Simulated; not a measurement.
# CH3K (SMILES [CH3][K]) at SVWN5/LANL2DZ (density fitting with def2-universal-jkfit, core potential, exact exchange 0.2)

What is the vertical singlet–triplet gap of CH3K at SVWN5/LANL2DZ (density fitting with def2-universal-jkfit, core potential, exact exchange 0.2)? 

The calculation is run with an electronic-structure code.

### 1 The structure to begin with

The species is CH3K (5 atoms), typed as a singlet with charge 0. SMILES: `[CH3][K]`. The coordinates come from a PBE0-D4/def2-TZVP relaxation.

Bond lengths: C1–K2 2.676 Å, C1–H3 1.098 Å, C1–H4 1.098 Å, C1–H5 1.098 Å. Angles: K2–C1–H3 111.7°, K2–C1–H4 111.7°, K2–C1–H5 111.7°, H3–C1–H4 107.2°, H3–C1–H5 107.2°, H4–C1–H5 107.2°.

### 2 Energy and forces at SVWN5/LANL2DZ (density fitting with def2-universal-jkfit, core potential, exact exchange 0.2)

Input file molecule.yaml:

```yaml
crystal:
  periodic: [false, false, false]
  atoms:
    - {symbol: C, position_ang: [-0.241700, 0.077100, -0.123300]}
    - {symbol: K, position_ang: [2.067700, -0.765900, 0.932700]}
    - {symbol: H, position_ang: [-1.091400, -0.130700, 0.540300]}
    - {symbol: H, position_ang: [-0.452400, -0.413600, -1.082700]}
    - {symbol: H, position_ang: [-0.232300, 1.159400, -0.308300]}
basis:
  gaussian: {orbitals: LANL2DZ.json, fitting: {mean_field: def2-universal-jkfit}}
hamiltonian: {xc: {name: SVWN5, exx: 0.2}}
output: {forces: true, orbitals: {seedname: orbitals}}
```

The basis set LANL2DZ is read from a file made from the Basis Set Exchange's data (not shown).

On the command line:

```bash
$ dft run molecule.yaml --threads 1 --pin off --max-ram 2610MiB --events-out events.jsonl --progress --plain --runs-dir runs
```

Standard output:

```text
Warning: RAYON_NUM_THREADS=1 ignored (pool sized by the plan → 1); use --threads N
Functional definition: unnamed
  parameter a_1 = 0.2
  exchange = (1 - a_1)*slater_x + a_1*exact_x
  correlation = vwn5_c
289 factors; integrals over basis functions are off by at most 4.9e-2 eV
mean field evaluation 1: about -1832.6769 eV, gradient 5.3e1 eV
mean field evaluation 2: about -1805.9945 eV, gradient 8.0e1 eV
mean field evaluation 4: about -1841.1346 eV, gradient 5.4e0 eV
mean field evaluation 8: about -1841.2319 eV, gradient 8.9e-3 eV
mean field -1841.23190635 eV, -67.6640245265 hartree, gradient 6.6e-5 eV, S^2 0.000000; 0 other end points of the search recorded, 0 dependent functions left out
the calculation of the forces begins
reference -1841.23196637 eV, -67.6640267323 hartree; 9, 9 occupied and 18, 18 virtual orbitals, 289 factors
Total energy: -1841.23196637 eV, -67.6640267323 hartree
Atom 0 at    -0.241700     0.077100    -0.123300 Å, force    -0.273638     0.101535    -0.126873 eV/Å
Atom 1 at     2.067700    -0.765900     0.932700 Å, force     0.016093    -0.005891     0.007390 eV/Å
Atom 2 at    -1.091400    -0.130700     0.540300 Å, force    -0.060197    -0.129487     0.280118 eV/Å
Atom 3 at    -0.452400    -0.413600    -1.082700 Å, force     0.126813    -0.211797    -0.193197 eV/Å
Atom 4 at    -0.232300     1.159400    -0.308300 Å, force     0.190928     0.245640     0.032563 eV/Å
Dipole moment:     1.153434    -0.421011     0.527373 e Å
```

It took 0.78 s on 1 thread of Arm Neoverse N1, shared host.

### 3 The triplet

molecule.yaml, as its differences from that of step 2:

```diff
@@ -1 +1,3 @@
+basis:
+  gaussian: {orbitals: LANL2DZ.json, fitting: {mean_field: def2-universal-jkfit}}
 crystal:
@@ -8,4 +10,3 @@
     - {symbol: H, position_ang: [-0.232300, 1.159400, -0.308300]}
-basis:
-  gaussian: {orbitals: LANL2DZ.json, fitting: {mean_field: def2-universal-jkfit}}
+magnetization: {spin_polarized: true, initial_magnetization: 2}
 hamiltonian: {xc: {name: SVWN5, exx: 0.2}}
```

The basis set LANL2DZ is read from a file made from the Basis Set Exchange's data (not shown).

On the command line:

```bash
$ dft run molecule.yaml --threads 1 --pin off --max-ram 2610MiB --events-out events.jsonl --progress --plain --runs-dir runs
```

Standard output, cut to the lines that bear on the results:

```text
Warning: RAYON_NUM_THREADS=1 ignored (pool sized by the plan → 1); use --threads N
[... 1 set-up line as earlier in the session ...]
[...]
289 factors; integrals over basis functions are off by at most 4.9e-2 eV
[...]
mean field -1839.48809968 eV, -67.5999408133 hartree, gradient 4.8e-5 eV, S^2 2.002230; 0 other end points of the search recorded, 0 dependent functions left out
[...]
reference -1839.48813901 eV, -67.5999422589 hartree; 10, 8 occupied and 17, 19 virtual orbitals, 289 factors
Total energy: -1839.48813901 eV, -67.5999422589 hartree
Atom 0 at    -0.241700     0.077100    -0.123300 Å, force    -2.901262     1.060863    -1.328622 eV/Å
Atom 1 at     2.067700    -0.765900     0.932700 Å, force     0.591036    -0.215741     0.270253 eV/Å
Atom 2 at    -1.091400    -0.130700     0.540300 Å, force     0.499115    -0.463274     0.799135 eV/Å
Atom 3 at    -0.452400    -0.413600    -1.082700 Å, force     0.845982    -0.616329    -0.080097 eV/Å
Atom 4 at    -0.232300     1.159400    -0.308300 Å, force     0.965129     0.234481     0.339329 eV/Å
Dipole moment:    -0.553961     0.202208    -0.253294 e Å
```

Wall time 1.2 s (1 thread of Arm Neoverse N1, shared host).

### 4 What came out

At SVWN5/LANL2DZ (density fitting with def2-universal-jkfit, core potential, exact exchange 0.2):

| quantity | value |
| --- | --- |
| singlet: total energy | -67.66403 Eh |
| singlet: dipole moment | 6.42 D |
| singlet: HOMO energy | -3.59 eV |
| singlet: LUMO energy | -1.43 eV |
| singlet: HOMO–LUMO gap | 2.15 eV |
| singlet: largest force on an atom | 0.318 eV/Å |
| triplet: total energy | -67.59994 Eh |
| triplet: dipole moment | 3.08 D |
| triplet: HOMO energy (highest over α and β) | -2.65 eV |
| triplet: ⟨S²⟩ | 2.002 |
| triplet: largest force on an atom | 3.363 eV/Å |
| vertical energy of the triplet above the singlet | 1.744 eV |

**Reading.** At this shape the triplet lies 1.74 eV (40 kcal/mol) above the singlet. The largest force (singlet) is 0.32 eV/Å: the shape isn't a stationary point for this species at this level. Mulliken charges (singlet) run from -1.21 on C1 to +0.61 on K2.
